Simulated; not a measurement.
# GeS2: the cost of one run

Program: an electronic-structure code. Level of theory: DFT PBE, scalar-relativistic, plane waves, PAW. These are calculated values, not measurements.

## 1. Starting point

The structure is tetragonal, space group I4_1/amd (No. 141). Conventional cell: a = 7.062 Å, b = 7.062 Å, c = 5.576 Å, α = 90.00°, β = 90.00°, γ = 90.00°. Ge (site symmetry -4m2) is surrounded by 4 S at 1.90 Å. S (site symmetry 2/m) has 2 Ge at 1.90 Å as nearest neighbours.

Structure file:

```cif
data_structure
_symmetry_space_group_name_H-M 'I4_1/amd:1'
_symmetry_Int_Tables_number 141
_cell_length_a 7.0618
_cell_length_b 7.0618
_cell_length_c 5.5761
_cell_angle_alpha 90.000
_cell_angle_beta 90.000
_cell_angle_gamma 90.000
_cell_volume 278.07
loop_
_atom_site_label
_atom_site_type_symbol
_atom_site_symmetry_multiplicity
_atom_site_Wyckoff_symbol
_atom_site_fract_x
_atom_site_fract_y
_atom_site_fract_z
_atom_site_occupancy
Ge1 Ge 4 b 0.00000 0.00000 0.50000 1
S1 S 8 d 0.00000 0.75000 0.62500 1
```

The cell is invented: random cell by space group and Wyckoff sites (I4_1/amd, No. 141). Lengths come from tabulated atomic sizes and are only a guess.

## 2. Probe: one point on a coarse mesh

input.yaml

```yaml
crystal:
  lattice:
    - [-3.53088734, 3.53088734, 2.78806649]
    - [3.53088734, -3.53088734, 2.78806649]
    - [3.53088734, 3.53088734, -2.78806649]
  atoms:
    - { symbol: Ge, position: [0.5, 0.5, 0.0] }
    - { symbol: Ge, position: [0.25, 0.75, 0.5] }
    - { symbol: S, position: [0.375, 0.625, 0.75] }
    - { symbol: S, position: [0.875, 0.625, 0.25] }
    - { symbol: S, position: [0.375, 0.125, 0.75] }
    - { symbol: S, position: [0.375, 0.625, 0.25] }
basis:
  ecutwfc: 420
kpoints:
  mp_grid: { grid: [4, 4, 4] }
hamiltonian:
  xc: pbe
scf:
  occupations: { method: gaussian, width: 0.1 }
  lower_state_search: "off"
output:
  forces: true
  stress: true
  eigenvalues: true
```

Launch:

```bash
$ dft run input.yaml --threads 1 --pin off --max-ram 2560MiB --backend cpu --events-out ev --progress --plain --runs-dir out
```

**Question.** How long does this run take on 1 thread of Intel Xeon at 2.70GHz, shared host, and how much memory does it need?

About 4.3 s, with a peak of 0.41 GiB.
